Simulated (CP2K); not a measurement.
# CH8BNSi2 (SMILES BN1[SiH2][SiH]1C): AM1

Aim: the vertical electron affinity of CH8BNSi2 at AM1, from 2 runs. 

The results are computed with CP2K 2026.2.

4 further runs of the same task are left out: 1 that didn't finish, 3 set aside as unsound or not needed.

### 1 The structure to begin with

The species is CH8BNSi2 (13 atoms), meant as a singlet with charge 0. SMILES: `BN1[SiH2][SiH]1C`. The shape comes from a force field and isn't a relaxed structure.

Bond lengths: B1–N2 1.527 Å, N2–Si3 1.783 Å, N2–Si4 1.843 Å, Si3–Si4 2.250 Å, Si4–C5 1.922 Å, B1–H6 1.137 Å, B1–H7 1.226 Å, Si3–H8 1.526 Å, Si3–H9 1.436 Å, Si4–H10 1.399 Å, C5–H11 1.089 Å, C5–H12 1.102 Å, C5–H13 1.055 Å. Some angles: B1–N2–Si3 106.5°, B1–N2–Si4 105.6°, Si3–N2–Si4 76.7°, N2–Si3–Si4 52.9°, N2–Si4–Si3 50.5°, N2–Si4–C5 106.8°, Si3–Si4–C5 111.2°, N2–B1–H6 127.4°, N2–B1–H7 116.9°, N2–Si3–H8 112.3°.

### 2 Energy and gradient at AM1

molecule.inp

```
&GLOBAL
  PROJECT_NAME molecule
  RUN_TYPE ENERGY_FORCE
  PRINT_LEVEL MEDIUM
&END GLOBAL
&FORCE_EVAL
  METHOD QS
  &DFT
    &QS
      METHOD AM1
      EPS_DEFAULT 1.0E-10
      &SE
        &COULOMB
          CUTOFF [angstrom] 50
          RC_RANGE [angstrom] 0
        &END COULOMB
        &EXCHANGE
          CUTOFF [angstrom] 50
          RC_RANGE [angstrom] 0
        &END EXCHANGE
      &END SE
    &END QS
    &POISSON
      PERIODIC NONE
      POISSON_SOLVER ANALYTIC
    &END POISSON
    &SCF
      SCF_GUESS ATOMIC
      EPS_SCF 1.0E-07
      MAX_SCF 100
      ADDED_MOS 4
      &DIAGONALIZATION
        ALGORITHM STANDARD
      &END DIAGONALIZATION
      &MIXING
        METHOD DIRECT_P_MIXING
        ALPHA 0.4
      &END MIXING
    &END SCF
    &PRINT
      &MOMENTS
        PERIODIC F
        REFERENCE COM
        MAX_MOMENT 1
      &END MOMENTS
      &MO ON
        ENERGIES T
        OCCUPATION_NUMBERS T
        NDIGITS 6
        &EACH
          QS_SCF 0
        &END EACH
        ADD_LAST NUMERIC
      &END MO
      &HIRSHFELD OFF
      &END HIRSHFELD
    &END PRINT
  &END DFT
  &SUBSYS
    &CELL
      ABC 11.3 12.9 13.3
      PERIODIC NONE
    &END CELL
    &COORD
      B      5.719450     7.935800     7.573400
      N      4.887050     6.774200     7.036300
      Si     5.120050     5.416500     8.168200
      Si     6.076750     5.681300     6.149200
      C      5.079650     4.769400     4.782900
      H      6.853150     8.002300     7.637500
      H      5.106450     8.915200     7.984400
      H      6.092550     5.761100     9.292800
      H      3.975050     4.561200     8.307000
      H      7.324950     6.272200     5.922700
      H      4.826150     5.490300     4.007200
      H      4.157450     4.359200     5.226400
      H      5.661450     3.984800     4.384600
    &END COORD
  &END SUBSYS
  &PRINT
    &FORCES ON
    &END FORCES
  &END PRINT
&END FORCE_EVAL
```

The run is started by

```
$ OMP_NUM_THREADS=1 cp2k.psmp -i molecule.inp > molecule.out 2>&1
```

What it wrote:

```text
CP2K| version string:                                       CP2K version 2026.2
[...]
 GLOBAL| Method name                                                        CP2K
[...]
 GLOBAL| Run type                                                   ENERGY_FORCE
[...]
                             - Atoms:                                         13
[...]
                             - Spherical basis functions:                     28
[...]
 Number of electrons:                                                         28
[...]
     1 P_Mix/Diag. 0.40E+00    0.0     0.72579227       -18.0621093812 -1.81E+01
[...]
    27 DIIS/Diag.  0.62E-07    0.0     0.00000008       -24.9967177747 -8.53E-14
  *** SCF run converged in    27 steps ***
  Core-core repulsion energy [eV]:                           1801.69041558973777
  Core Hamiltonian energy [eV]:                             -1028.04341558907890
  Two-electron integral energy [eV]:                        -2907.68456504177311
  Electronic energy [eV]:                                   -2481.88569810996523
  Total energy [eV]:                                         -680.19528252022758
  Atomic reference energy [eV]:                               681.78616586900785
  Heat of formation [kcal/mol]:                                36.68664446619579
[...]
 SE_DIPOLE| Moment [Debye]         -1.73758906       1.60729149      -0.03832153
 SE_DIPOLE| Derivative [a.u.]       0.00000000       0.00000000       0.00000000
 ENERGY| Total FORCE_EVAL ( QS ) energy [hartree]            -24.996717774658194
 FORCES| Atomic forces [hartree/bohr]
 FORCES|   Atom     x               y               z               |f|
 FORCES|      1 -1.10571917E-01 -2.33843397E-02 -1.73227505E-02   1.14337456E-01
 FORCES|      2  8.51233395E-02  4.26744834E-02  2.60178558E-02   9.87118193E-02
 FORCES|      3  1.55039520E-03  1.02874366E-02  3.62933777E-02   3.77550572E-02
 FORCES|      4 -4.34044774E-02 -2.04104920E-03 -3.47689809E-02   5.56506655E-02
 FORCES|      5  7.85897215E-03  3.09160868E-02  3.79491623E-02   4.95752639E-02
 FORCES|      6  4.45018270E-02 -6.88355417E-03 -4.35512875E-03   4.52411656E-02
 FORCES|      7  5.70263941E-03 -1.71294225E-02 -5.76845195E-03   1.89528955E-02
 FORCES|      8 -1.61690306E-02 -8.97218301E-03 -1.06100695E-02   2.13192681E-02
 FORCES|      9 -5.04397643E-03 -6.33112846E-03  6.98220871E-03   1.06900011E-02
 FORCES|     10  2.16029488E-02  3.68802525E-03 -6.18091454E-03   2.27704333E-02
 FORCES|     11 -5.36421062E-03  9.77281584E-03 -1.24090255E-02   1.66813249E-02
 FORCES|     12 -6.60405695E-03 -1.45413366E-03  2.03135866E-03   7.06077127E-03
 FORCES|     13  2.08175474E-02 -3.11430371E-02 -1.78586414E-02   4.14992785E-02
[...]
```

Wall time 0.46 s (1 thread of Arm Neoverse N1, shared host); peak memory 0.14 GiB.

### 3 The doublet anion

job.inp

```
&GLOBAL
  PROJECT job
  RUN_TYPE ENERGY_FORCE
  PRINT_LEVEL MEDIUM
&END GLOBAL

&FORCE_EVAL
  METHOD QS
  &DFT
    CHARGE -1
    MULTIPLICITY 2
    LSD T
    &QS
      METHOD AM1
      EPS_DEFAULT 1.0E-10
      &SE
        &COULOMB
          CUTOFF [angstrom] 50
          RC_RANGE [angstrom] 0
        &END COULOMB
        &EXCHANGE
          CUTOFF [angstrom] 50
          RC_RANGE [angstrom] 0
        &END EXCHANGE
      &END SE
    &END QS
    &POISSON
      PERIODIC NONE
      POISSON_SOLVER ANALYTIC
    &END POISSON
    &SCF
      SCF_GUESS ATOMIC
      EPS_SCF 1.0E-07
      MAX_SCF 50
      &OT
        MINIMIZER DIIS
        PRECONDITIONER FULL_ALL
      &END OT
      &OUTER_SCF
        EPS_SCF 1.0E-07
        MAX_SCF 10
      &END OUTER_SCF
    &END SCF
    &PRINT
      &MOMENTS
        PERIODIC F
        REFERENCE COM
        MAX_MOMENT 1
      &END MOMENTS
      &MO_CUBES
        NLUMO 5
        NHOMO -1
        WRITE_CUBE F
      &END MO_CUBES
      &HIRSHFELD OFF
      &END HIRSHFELD
    &END PRINT
  &END DFT
  &SUBSYS
    &CELL
      ABC 11.3 12.9 13.3
      PERIODIC NONE
    &END CELL
    &COORD
      B      5.719450     7.935800     7.573400
      N      4.887050     6.774200     7.036300
      Si     5.120050     5.416500     8.168200
      Si     6.076750     5.681300     6.149200
      C      5.079650     4.769400     4.782900
      H      6.853150     8.002300     7.637500
      H      5.106450     8.915200     7.984400
      H      6.092550     5.761100     9.292800
      H      3.975050     4.561200     8.307000
      H      7.324950     6.272200     5.922700
      H      4.826150     5.490300     4.007200
      H      4.157450     4.359200     5.226400
      H      5.661450     3.984800     4.384600
    &END COORD
  &END SUBSYS
  &PRINT
    &FORCES ON
    &END FORCES
  &END PRINT
&END FORCE_EVAL
```

The run is started by

```
$ OMP_NUM_THREADS=1 cp2k.psmp -i job.inp -o job.out
```

What it wrote:

```text
CP2K| version string:                                       CP2K version 2026.2
[...]
 GLOBAL| Method name                                                        CP2K
[...]
 GLOBAL| Run type                                                   ENERGY_FORCE
[...]
                             - Atoms:                                         13
[...]
                             - Spherical basis functions:                     28
[...]
 Number of electrons:                                                         15
[...]
     1 OT DIIS     0.15E+00    0.0     0.13443218       -20.0290042200 -2.00E+01
[...]
    14 OT DIIS     0.15E+00    0.0     0.00000009       -25.0691704695 -9.50E-12
  *** SCF run converged in    14 steps ***
  Core-core repulsion energy [eV]:                           1801.69041558973777
  Core Hamiltonian energy [eV]:                             -1046.20327287158057
  Two-electron integral energy [eV]:                        -2875.30792665614354
  Electronic energy [eV]:                                   -2483.85723619965211
  Total energy [eV]:                                         -682.16682060991445
  Atomic reference energy [eV]:                               681.78616586900785
  Heat of formation [kcal/mol]:                                -8.77810755560230
[...]
 SE_DIPOLE| Moment [Debye]         -0.45337920      -0.20932844       1.28285543
 SE_DIPOLE| Derivative [a.u.]       0.00000000       0.00000000       0.00000000
 *** WARNING in qs_scf_post_se.F:140 :: Printing of MO cube files not ***
 *** implemented for Semi-Empirical method.                           ***
 ENERGY| Total FORCE_EVAL ( QS ) energy [hartree]            -25.069170469463884
 FORCES| Atomic forces [hartree/bohr]
 FORCES|   Atom     x               y               z               |f|
 FORCES|      1 -1.11796416E-01 -4.86403792E-02 -2.16722896E-02   1.23830583E-01
 FORCES|      2  8.31690807E-02  4.78785941E-02  2.66506814E-02   9.95977639E-02
 FORCES|      3 -6.09590034E-03  1.83187392E-02  4.73230781E-02   5.11097831E-02
 FORCES|      4 -3.63907043E-02  2.50840103E-03 -3.75073582E-02   5.23199518E-02
 FORCES|      5  5.37022983E-03  3.03965287E-02  3.26038309E-02   4.48976405E-02
 FORCES|      6  4.46732698E-02 -1.03144582E-03 -2.93100763E-03   4.47811983E-02
 FORCES|      7  6.28283618E-03 -1.27885769E-02 -4.82332962E-03   1.50428135E-02
 FORCES|      8 -1.40794050E-02 -1.03315259E-02 -9.96797403E-03   2.01079730E-02
 FORCES|      9 -4.63847388E-03 -7.73796899E-03  6.23364591E-03   1.09658536E-02
 FORCES|     10  2.36264114E-02  4.86898178E-03 -8.92918463E-03   2.57224539E-02
 FORCES|     11 -5.50433000E-03  8.54415258E-03 -1.24893809E-02   1.61023237E-02
 FORCES|     12 -5.40911603E-03 -1.04118940E-03  2.98478571E-03   6.26510633E-03
 FORCES|     13  2.07925177E-02 -3.09443113E-02 -1.74754973E-02   4.11736833E-02
[...]
```

Wall time 1.9 s (1 thread of Arm Neoverse N1, shared host); peak memory 0.14 GiB.

### 4 Summary of results

Level: AM1.

```
                                                   quantity          value
                             singlet CH8BNSi2: total energy   -24.99672 Eh
                            singlet CH8BNSi2: dipole moment         2.37 D
                              singlet CH8BNSi2: HOMO energy       -8.83 eV
                              singlet CH8BNSi2: LUMO energy       -1.54 eV
                            singlet CH8BNSi2: HOMO–LUMO gap        7.29 eV
singlet CH8BNSi2: heat of formation at this unrelaxed shape  36.7 kcal/mol
                 singlet CH8BNSi2: largest force on an atom     5.879 eV/Å
                                doublet anion: total energy   -25.06917 Eh
   doublet anion: heat of formation at this unrelaxed shape  -8.8 kcal/mol
                    doublet anion: largest force on an atom     6.368 eV/Å
          vertical electron affinity (to the doublet anion)       1.972 eV
```

In words: At fixed nuclei the extra electron is bound by 1.97 eV (190 kJ/mol). The largest force (singlet CH8BNSi2) is 5.88 eV/Å: the shape isn't a stationary point for this species at this level. A minimal valence basis can't be trusted even for the sign of an electron affinity.
